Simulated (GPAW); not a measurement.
# GaF (Pm-3m) in GPAW: settings compared

One crystal, GaF, is run at these levels: RPBE, RPBE+D3, RPBE+D3(BJ), RPBE+D3(BJ)+ATM, RPBE+D4; tasks: relaxation of cell and atoms.

Everything below comes from runs of GPAW 26.7.0. Logs are shortened: lines on timing, memory, paths and dates and some standing lists are left out, and cuts for length are marked. The log counts tension as positive stress, the text compression.

## Step 1: The crystal as given

It takes space group Pm-3m (No. 221, cubic). Conventional cell: a = 3.166 Å, b = 3.166 Å, c = 3.166 Å, α = 90.00°, β = 90.00°, γ = 90.00°. Ga (site symmetry m-3m) has 8 F at 2.74 Å as nearest neighbours. F (site symmetry m-3m) is surrounded by 8 Ga at 2.74 Å.

The cell was built by a generator and needn't be a form met in nature.

## Step 2: Relaxation of cell and atoms, RPBE

The input, run.py:

```python
from ase import Atoms
from ase.filters import FrechetCellFilter
from ase.io import write
from ase.optimize import BFGS
from gpaw import GPAW, PW

atoms = Atoms(['Ga', 'F'],
              cell=[[3.16592, 0.0, 0.0],
                    [0.0, 3.16592, 0.0],
                    [0.0, 0.0, 3.16592]],
              scaled_positions=[[0.0, 0.0, 0.0],
                                [0.5, 0.5, 0.5]],
              pbc=True)

calc = GPAW(mode=PW(800),
            xc='RPBE',
            kpts={'size': (8, 8, 8), 'gamma': True},
            occupations={'name': 'fermi-dirac', 'width': 0.05},
            nbands=13,
            convergence={'density': 1e-05, 'forces': 0.0001},
            maxiter=150,
            txt='gpaw.txt')
atoms.calc = calc
opt = BFGS(FrechetCellFilter(atoms), trajectory='relax.traj', logfile='-')
done = opt.run(fmax=0.02, steps=60)
calc.write('gs.gpw')
write('result.traj', atoms)
print('Converged:', done)
print('Cell:', atoms.cell.cellpar().round(4))
print('Volume:', round(atoms.get_volume(), 4))
print(atoms.get_scaled_positions().round(5))
```

Potentials or basis: the program's PAW data sets (release 1.2.1) made for this functional, pw.

Started as:

```sh
OMP_NUM_THREADS=1 python run.py
```

gpaw.txt:

```text
__  _  _
 | _ |_)|_||  |
 |__||  | ||/\| - 26.7.0

Input parameters:
  mode=PW(ecut=800.0),
  convergence={'density': 1e-05, 'forces': 0.0001},
  kpts=MonkhorstPack(size=(8, 8, 8), gamma=True),
  maxiter=150,
  nbands=13,
  occupations=Occupations(name='fermi-dirac', width=0.05),
  xc=XC(name='RPBE')

Diagonalizing LCAO Hamiltonian
Converting LCAO to pw mode
   .-------.
  /|       |
 * |       |
 | |  F    |
 | .-------.
 |/       /
 Ga------*

Atoms  # Å, Bohr magnetons
|   | symbol |        x |        y |        z |    initial magnetic moments |
|---|--------|----------|----------|----------|-----------------------------|
| 0 |     Ga | 0.000000 | 0.000000 | 0.000000 | ( 0.0000,  0.0000,  0.0000) |
| 1 |      F | 1.582960 | 1.582960 | 1.582960 | ( 0.0000,  0.0000,  0.0000) |

Unit cell  # Å
| periodic |        x |        y |        z |  lengths |    angles |
|----------|----------|----------|----------|----------|-----------|
|      yes | 3.165920 | 0.000000 | 0.000000 | 3.165920 | 90.000000 |
|      yes | 0.000000 | 3.165920 | 0.000000 | 3.165920 | 90.000000 |
|      yes | 0.000000 | 0.000000 | 3.165920 | 3.165920 | 90.000000 |

Number of symmetries: 48
Symmetry operations  # r_c * U_cc + t_c -> r_c
|    | kind |            matrix            |
|----|------|------------------------------|
|  0 |  E   |  1, 0, 0,  0, 1, 0,  0, 0, 1 |
|  1 |  σ   |  1, 0, 0,  0, 1, 0,  0, 0,-1 |
|  2 |  σ   |  1, 0, 0,  0, 0, 1,  0, 1, 0 |
|  3 |  C4  |  1, 0, 0,  0, 0, 1,  0,-1, 0 |
|  4 |  C4  |  1, 0, 0,  0, 0,-1,  0, 1, 0 |
|  5 |  σ   |  1, 0, 0,  0, 0,-1,  0,-1, 0 |
|  6 |  σ   |  1, 0, 0,  0,-1, 0,  0, 0, 1 |
|  7 |  C2  |  1, 0, 0,  0,-1, 0,  0, 0,-1 |
|  8 |  σ   |  0, 1, 0,  1, 0, 0,  0, 0, 1 |
|  9 |  C2  |  0, 1, 0,  1, 0, 0,  0, 0,-1 |
| 10 |  C3  |  0, 1, 0,  0, 0, 1,  1, 0, 0 |
| 11 |  S6  |  0, 1, 0,  0, 0, 1, -1, 0, 0 |
| 12 |  S6  |  0, 1, 0,  0, 0,-1,  1, 0, 0 |
| 13 |  C3  |  0, 1, 0,  0, 0,-1, -1, 0, 0 |
[... 167 lines left out ...]
SCF iterations
|iter     | |      energy | eigst |  dens |force |
|---------|-|-------------|-------|-------|------|
|iter:   1| |   -7.728584 | -0.56 |       |      |
|iter:   2| |   -7.480995 | -2.19 | -0.93 |      |
|iter:   3| |   -6.856817 | -0.69 | -0.98 |      |
|iter:   4| |   -6.842999 | -2.41 | -1.46 |      |
|iter:   5| |   -6.840420 | -3.15 | -1.70 |      |
|iter:   6| |   -6.840413c| -4.90 | -2.51 |      |
|iter:   7| |   -6.840493c| -4.90 | -2.80 |      |
|iter:   8| |   -6.840491c| -6.56 | -3.72 |      |
|iter:   9| |   -6.840491c| -8.08c| -4.42 |      |
|iter:  10| |   -6.840491c| -8.27c| -5.03c|      |
|iter:  11| |   -6.840491c| -9.45c| -5.91c|-23.67c|

Converged in 11 steps
Energy contributions relative to reference atoms: (reference = -55607.007378)

Energy contributions:
  Kinetic:           9.581070
  Coulomb:          -9.546872
  Zero:              0.096018
  External:          0.000000
  Xc:               -6.970660
  Entropy:          -0.000093
  Spinorbit:         0.000000
  ----------------------------
  Free energy:      -6.840538
  Extrapolated:     -6.840491
[... 28 lines left out ...]
Stress tensor  # eV/Ang^3
|         x |         y |         z |
|-----------|-----------|-----------|
| -0.007375 |  0.000000 |  0.000000 |
|  0.000000 | -0.007375 |  0.000000 |
|  0.000000 |  0.000000 | -0.007375 |

Forces  # eV/Ang
|        x |        y |        z |
|----------|----------|----------|
| -0.00000 | -0.00000 | -0.00000 |  # Ga   0
| -0.00000 | -0.00000 | -0.00000 |  # F    1

Interpolating wave functions to new cell
   .-------.
  /|       |
 * |       |
 | |  F    |
 | .-------.
 |/       /
 Ga------*

Atoms  # Å, Bohr magnetons
|   | symbol |         x |         y |         z |    initial magnetic moments |
|---|--------|-----------|-----------|-----------|-----------------------------|
| 0 |     Ga | -0.000000 | -0.000000 | -0.000000 | ( 0.0000,  0.0000,  0.0000) |
| 1 |      F |  1.584284 |  1.584284 |  1.584284 | ( 0.0000,  0.0000,  0.0000) |

Unit cell  # Å
| periodic |        x |        y |        z |  lengths |    angles |
|----------|----------|----------|----------|----------|-----------|
|      yes | 3.168567 | 0.000000 | 0.000000 | 3.168567 | 90.000000 |
|      yes | 0.000000 | 3.168567 | 0.000000 | 3.168567 | 90.000000 |
|      yes | 0.000000 | 0.000000 | 3.168567 | 3.168567 | 90.000000 |

Number of symmetries: 48
Symmetry operations  # r_c * U_cc + t_c -> r_c
|    | kind |            matrix            |
|----|------|------------------------------|
|  0 |  E   |  1, 0, 0,  0, 1, 0,  0, 0, 1 |
|  1 |  σ   |  1, 0, 0,  0, 1, 0,  0, 0,-1 |
|  2 |  σ   |  1, 0, 0,  0, 0, 1,  0, 1, 0 |
|  3 |  C4  |  1, 0, 0,  0, 0, 1,  0,-1, 0 |
|  4 |  C4  |  1, 0, 0,  0, 0,-1,  0, 1, 0 |
|  5 |  σ   |  1, 0, 0,  0, 0,-1,  0,-1, 0 |
|  6 |  σ   |  1, 0, 0,  0,-1, 0,  0, 0, 1 |
|  7 |  C2  |  1, 0, 0,  0,-1, 0,  0, 0,-1 |
|  8 |  σ   |  0, 1, 0,  1, 0, 0,  0, 0, 1 |
|  9 |  C2  |  0, 1, 0,  1, 0, 0,  0, 0,-1 |
| 10 |  C3  |  0, 1, 0,  0, 0, 1,  1, 0, 0 |
| 11 |  S6  |  0, 1, 0,  0, 0, 1, -1, 0, 0 |
| 12 |  S6  |  0, 1, 0,  0, 0,-1,  1, 0, 0 |
| 13 |  C3  |  0, 1, 0,  0, 0,-1, -1, 0, 0 |
[... 167 lines left out ...]
SCF iterations
|iter     | |      energy | eigst |  dens |force |
|---------|-|-------------|-------|-------|------|
|iter:   1| |   -6.842147 | -2.40 |       |      |
|iter:   2| |   -6.841937 | -5.02 | -2.47 |      |
|iter:   3| |   -6.841515c| -3.76 | -2.54 |      |
|iter:   4| |   -6.841511c| -6.19 | -3.28 |      |
|iter:   5| |   -6.841511c| -6.09 | -3.51 |      |
|iter:   6| |   -6.841511c| -8.22c| -4.31 |      |
|iter:   7| |   -6.841511c| -7.91c| -4.70 |      |
|iter:   8| |   -6.841511c| -9.02c| -5.71c|      |
|iter:   9| |   -6.841511c|-10.03c| -6.08c|-24.85c|

Converged in 9 steps
Energy contributions relative to reference atoms: (reference = -55607.007378)

Energy contributions:
  Kinetic:           9.482883
  Coulomb:          -9.469060
  Zero:              0.096092
  External:          0.000000
  Xc:               -6.951385
  Entropy:          -0.000081
  Spinorbit:         0.000000
  ----------------------------
  Free energy:      -6.841551
  Extrapolated:     -6.841511
[... 28 lines left out ...]
Stress tensor  # eV/Ang^3
|         x |         y |         z |
|-----------|-----------|-----------|
| -0.006681 |  0.000000 |  0.000000 |
|  0.000000 | -0.006681 |  0.000000 |
|  0.000000 |  0.000000 | -0.006681 |

Forces  # eV/Ang
|        x |       y |        z |
|----------|---------|----------|
|  0.00000 | 0.00000 | -0.00000 |  # Ga   0
| -0.00000 | 0.00000 | -0.00000 |  # F    1

Interpolating wave functions to new cell

            F

       Ga

Atoms  # Å, Bohr magnetons
|   | symbol |         x |         y |        z |    initial magnetic moments |
|---|--------|-----------|-----------|----------|-----------------------------|
| 0 |     Ga | -0.000000 | -0.000000 | 0.000000 | ( 0.0000,  0.0000,  0.0000) |
| 1 |      F |  1.597430 |  1.597430 | 1.597430 | ( 0.0000,  0.0000,  0.0000) |

Unit cell  # Å
| periodic |         x |         y |        z |  lengths |    angles |
|----------|-----------|-----------|----------|----------|-----------|
|      yes |  3.194861 | -0.000000 | 0.000000 | 3.194861 | 90.000000 |
|      yes |  0.000000 |  3.194861 | 0.000000 | 3.194861 | 90.000000 |
|      yes | -0.000000 |  0.000000 | 3.194861 | 3.194861 | 90.000000 |

Number of symmetries: 48
Symmetry operations  # r_c * U_cc + t_c -> r_c
|    | kind |            matrix            |
|----|------|------------------------------|
|  0 |  E   |  1, 0, 0,  0, 1, 0,  0, 0, 1 |
|  1 |  σ   |  1, 0, 0,  0, 1, 0,  0, 0,-1 |
|  2 |  σ   |  1, 0, 0,  0, 0, 1,  0, 1, 0 |
|  3 |  C4  |  1, 0, 0,  0, 0, 1,  0,-1, 0 |
|  4 |  C4  |  1, 0, 0,  0, 0,-1,  0, 1, 0 |
|  5 |  σ   |  1, 0, 0,  0, 0,-1,  0,-1, 0 |
|  6 |  σ   |  1, 0, 0,  0,-1, 0,  0, 0, 1 |
|  7 |  C2  |  1, 0, 0,  0,-1, 0,  0, 0,-1 |
|  8 |  σ   |  0, 1, 0,  1, 0, 0,  0, 0, 1 |
|  9 |  C2  |  0, 1, 0,  1, 0, 0,  0, 0,-1 |
| 10 |  C3  |  0, 1, 0,  0, 0, 1,  1, 0, 0 |
| 11 |  S6  |  0, 1, 0,  0, 0, 1, -1, 0, 0 |
| 12 |  S6  |  0, 1, 0,  0, 0,-1,  1, 0, 0 |
| 13 |  C3  |  0, 1, 0,  0, 0,-1, -1, 0, 0 |
[... 167 lines left out ...]
SCF iterations
|iter     | |      energy | eigst |  dens |force |
|---------|-|-------------|-------|-------|------|
|iter:   1| |   -6.911627 | -0.60 |       |      |
|iter:   2| |   -6.891479 | -3.04 | -1.47 |      |
|iter:   3| |   -6.849607 | -1.77 | -1.55 |      |
|iter:   4| |   -6.849092 | -4.39 | -2.31 |      |
|iter:   5| |   -6.849022c| -4.08 | -2.52 |      |
|iter:   6| |   -6.849028c| -6.05 | -3.32 |      |
|iter:   7| |   -6.849029c| -6.44 | -3.73 |      |
|iter:   8| |   -6.849029c| -8.09c| -4.73 |      |
|iter:   9| |   -6.849029c| -8.51c| -5.10c|      |
|iter:  10| |   -6.849029c| -9.70c| -6.38c|-24.36c|

Converged in 10 steps
Energy contributions relative to reference atoms: (reference = -55607.007378)

Energy contributions:
  Kinetic:           8.535343
  Coulomb:          -8.715473
  Zero:              0.096440
  External:          0.000000
  Xc:               -6.765330
  Entropy:          -0.000018
  Spinorbit:         0.000000
  ----------------------------
  Free energy:      -6.849038
  Extrapolated:     -6.849029
[... 28 lines left out ...]
Stress tensor  # eV/Ang^3
|         x |         y |         z |
|-----------|-----------|-----------|
| -0.000196 | -0.000000 |  0.000000 |
| -0.000000 | -0.000196 |  0.000000 |
|  0.000000 |  0.000000 | -0.000196 |

Forces  # eV/Ang
|        x |        y |        z |
|----------|----------|----------|
|  0.00000 |  0.00000 |  0.00000 |  # Ga   0
| -0.00000 | -0.00000 | -0.00000 |  # F    1

# Writing to gs.gpw (mode='')
```

Wall time 42 s (1 thread of Arm Neoverse V1, shared host); peak memory 0.18 GiB.

Results:

| Quantity | Value |
| --- | --- |
| Free energy | -6.8490 eV |
| Relaxed volume | 16.31 Å³/atom |
| Relaxed cell | a = 3.195 Å, b = 3.195 Å, c = 3.195 Å, α = 90.00°, β = 90.00°, γ = 90.00° |
| Space group after relaxing (to 0.05 Å) | Pm-3m (No. 221) |
| Energy gained by relaxing | 4.3 meV/atom |
| Ionic steps | 3 |
| Pressure after relaxing | 0.0 GPa |
| Band gap on the k mesh | 0.55 eV, indirect (least direct gap 1.24 eV) |

Step by step:
| step | energy change (eV) | largest force (eV/Å) | pressure (GPa) | volume (Å³) |
| --- | --- | --- | --- | --- |
| 1 | 0.0000 | 0.0000 | 1.18 | 31.73 |
| 2 | -0.0010 | 0.0000 | 1.07 | 31.81 |
| 3 | -0.0085 | 0.0000 | 0.03 | 32.61 |

Final structure:
```cif
data_structure
_symmetry_space_group_name_H-M 'P 1'
_symmetry_Int_Tables_number 1
_cell_length_a 3.1949
_cell_length_b 3.1949
_cell_length_c 3.1949
_cell_angle_alpha 90.000
_cell_angle_beta 90.000
_cell_angle_gamma 90.000
_cell_volume 32.61
loop_
_atom_site_label
_atom_site_type_symbol
_atom_site_fract_x
_atom_site_fract_y
_atom_site_fract_z
_atom_site_occupancy
Ga1 Ga 0.00000 0.00000 0.00000 1
F1 F 0.50000 0.50000 0.50000 1
```

Caveat: the data sets keep Ga 3d, Li 1s and Be 1s frozen, and some such compounds lay over 1.5 % in volume off other programs; the real-space grid changes only in steps as the cell moves.

## Step 3: Relaxation of cell and atoms, RPBE+D3

run.py, as its differences from that of step 2:

```diff
@@ -1,2 +1,3 @@
 from ase import Atoms
+from ase.calculators.mixing import SumCalculator
 from ase.filters import FrechetCellFilter
@@ -4,2 +5,3 @@
 from ase.optimize import BFGS
+from dftd3.ase import DFTD3
 from gpaw import GPAW, PW
@@ -22,3 +24,3 @@
             txt='gpaw.txt')
-atoms.calc = calc
+atoms.calc = SumCalculator([calc, DFTD3(method='rpbe', damping='d3zero')])
 opt = BFGS(FrechetCellFilter(atoms), trajectory='relax.traj', logfile='-')
```

Potentials or basis: the program's PAW data sets (release 1.2.1) made for this functional, pw.

Started as:

```sh
OMP_NUM_THREADS=1 python run.py
```

It took 97 s on 1 thread of Arm Neoverse V1, shared host; peak memory 0.23 GiB.

It converged, with:

- Free energy: -7.4566 eV
- Relaxed volume: 18.98 Å³/atom
- Relaxed cell: a = 3.361 Å, b = 3.361 Å, c = 3.361 Å, α = 90.00°, β = 90.00°, γ = 90.00°
- Space group after relaxing (to 0.05 Å): Pm-3m (No. 221)
- Energy gained by relaxing: 95.1 meV/atom
- Ionic steps: 6
- Pressure after relaxing: 0.0 GPa
- Band gap on the k mesh: 1.63 eV, indirect (least direct gap 1.64 eV)
- Dispersion energy per atom: -0.329 eV

The path:
```
step  energy change (eV)  largest force (eV/Å)  pressure (GPa)  volume (Å³)
   1              0.0000                0.0000           10.30        31.73
   2             -0.0518                0.0000            9.47        32.43
   3             -0.0277                0.0000           -6.62        43.78
   4             -0.1895                0.0000            0.53        37.85
   5             -0.1906                0.0000           -1.10        38.21
   6             -0.1902                0.0000           -0.02        37.97
```

Final structure:
```
Ga F
1.0
     3.36095    0.00000    0.00000
     0.00000    3.36095    0.00000
     0.00000    0.00000    3.36095
Ga F
1 1
Cartesian
  0.0000 0.0000 0.0000
  1.6805 1.6805 1.6805
```

Levels at points of the mesh, in eV from the valence-band top:
```tsv
k point	band 2	band 3	band 4	band 5	band 6	band 7	band 8	band 9
(0.00, 0.00, 0.00)	-4.66	-1.72	-1.72	-1.72	8.26	8.26	8.26	10.44
(0.50, 0.00, 0.00)	-4.86	-1.53	-1.53	-0.01	1.63	8.47	8.47	12.48
(0.50, 0.50, 0.00)	-2.80	-2.80	-1.88	-1.45	4.16	4.16	9.71	9.82
(0.50, 0.50, 0.50)	-2.16	-2.16	-2.16	0.00	3.45	3.45	3.45	12.02
```

Caveat: the data sets keep Ga 3d, Li 1s and Be 1s frozen, and some such compounds lay over 1.5 % in volume off other programs; the real-space grid changes only in steps as the cell moves; the volume moved by over 15 % at a fixed basis, so the end points are rough. As with any semilocal functional, this RPBE gap is likely too small.

## Step 4: Relaxation of cell and atoms, RPBE+D3(BJ)

run.py, as its differences from that of step 3:

```diff
@@ -24,3 +24,3 @@
             txt='gpaw.txt')
-atoms.calc = SumCalculator([calc, DFTD3(method='rpbe', damping='d3zero')])
+atoms.calc = SumCalculator([calc, DFTD3(method='rpbe', damping='d3bj')])
 opt = BFGS(FrechetCellFilter(atoms), trajectory='relax.traj', logfile='-')
```

Potentials or basis: the program's PAW data sets (release 1.2.1) made for this functional, pw.

Started as:

```sh
OMP_NUM_THREADS=1 python run.py
```

gpaw.txt:

```text
__  _  _
 | _ |_)|_||  |
 |__||  | ||/\| - 26.7.0

Input parameters:
  mode=PW(ecut=800.0),
  convergence={'density': 1e-05, 'forces': 0.0001},
  kpts=MonkhorstPack(size=(8, 8, 8), gamma=True),
  maxiter=150,
  nbands=13,
  occupations=Occupations(name='fermi-dirac', width=0.05),
  xc=XC(name='RPBE')

Diagonalizing LCAO Hamiltonian
Converting LCAO to pw mode
   .-------.
  /|       |
 * |       |
 | |  F    |
 | .-------.
 |/       /
 Ga------*

Atoms  # Å, Bohr magnetons
|   | symbol |        x |        y |        z |    initial magnetic moments |
|---|--------|----------|----------|----------|-----------------------------|
[... 1092 lines left out ...]
| 0 |     Ga | 0.000000 | -0.000000 | 0.000000 | ( 0.0000,  0.0000,  0.0000) |
| 1 |      F | 1.610028 |  1.610028 | 1.610028 | ( 0.0000,  0.0000,  0.0000) |

Unit cell  # Å
| periodic |        x |         y |         z |  lengths |    angles |
|----------|----------|-----------|-----------|----------|-----------|
|      yes | 3.220055 | -0.000000 |  0.000000 | 3.220055 | 90.000000 |
|      yes | 0.000000 |  3.220055 | -0.000000 | 3.220055 | 90.000000 |
|      yes | 0.000000 | -0.000000 |  3.220055 | 3.220055 | 90.000000 |

Number of symmetries: 48
Symmetry operations  # r_c * U_cc + t_c -> r_c
|    | kind |            matrix            |
|----|------|------------------------------|
|  0 |  E   |  1, 0, 0,  0, 1, 0,  0, 0, 1 |
|  1 |  σ   |  1, 0, 0,  0, 1, 0,  0, 0,-1 |
|  2 |  σ   |  1, 0, 0,  0, 0, 1,  0, 1, 0 |
|  3 |  C4  |  1, 0, 0,  0, 0, 1,  0,-1, 0 |
|  4 |  C4  |  1, 0, 0,  0, 0,-1,  0, 1, 0 |
|  5 |  σ   |  1, 0, 0,  0, 0,-1,  0,-1, 0 |
|  6 |  σ   |  1, 0, 0,  0,-1, 0,  0, 0, 1 |
|  7 |  C2  |  1, 0, 0,  0,-1, 0,  0, 0,-1 |
|  8 |  σ   |  0, 1, 0,  1, 0, 0,  0, 0, 1 |
[... 220 lines left out ...]
Gap: 0.725 eV
Transition (v -> c):
  (s=0, k=34, n=4, [0.50, 0.50, 0.50]) -> (s=0, k=20, n=5, [0.50, 0.00, 0.00])
Direct/indirect transitions are different
Direct gap: 1.304 eV
Transition at: (s=0, k=20, n=4, [0.50, 0.00, 0.00])

Stress tensor  # eV/Ang^3
|        x |         y |         z |
|----------|-----------|-----------|
| 0.005327 |  0.000000 |  0.000000 |
| 0.000000 |  0.005327 | -0.000000 |
| 0.000000 | -0.000000 |  0.005327 |

Forces  # eV/Ang
|        x |        y |       z |
|----------|----------|---------|
| -0.00000 | -0.00000 | 0.00000 |  # Ga   0
|  0.00000 | -0.00000 | 0.00000 |  # F    1

# Writing to gs.gpw (mode='')
```

It took 74 s on 1 thread of Arm Neoverse V1, shared host; peak memory 0.21 GiB.

What came out:

```yaml
Free_energy: -8.4561 eV
Relaxed_volume: 16.69 Å³/atom
Relaxed_cell: a = 3.220 Å, b = 3.220 Å, c = 3.220 Å, α = 90.00°, β = 90.00°, γ = 90.00°
Space_group_after_relaxing_to_0.05_Å: Pm-3m (No. 221)
Energy_gained_by_relaxing: 108.1 meV/atom
Ionic_steps: 5
Pressure_after_relaxing: -0.1 GPa
Band_gap_on_the_k_mesh: 0.73 eV, indirect (least direct gap 1.30 eV)
Dispersion_energy_per_atom: -0.803 eV
```

Step by step:
```tsv
step	energy change (eV)	largest force (eV/Å)	pressure (GPa)	volume (Å³)
1	0.0000	0.0000	28.57	31.73
2	-0.2141	0.0000	-3.27	33.72
3	-0.2163	0.0000	-1.44	33.49
4	-0.2161	0.0000	0.87	33.32
5	-0.2162	0.0000	-0.10	33.39
```

Final structure:
```
Ga F
1.0
     3.22006    0.00000    0.00000
     0.00000    3.22006    0.00000
     0.00000    0.00000    3.22006
Ga F
1 1
Direct
  0.00000 0.00000 0.00000
  0.50000 0.50000 0.50000
```

Caveat: the data sets keep Ga 3d, Li 1s and Be 1s frozen, and some such compounds lay over 1.5 % in volume off other programs; the real-space grid changes only in steps as the cell moves.

(Part 1 of 2 ends here.)
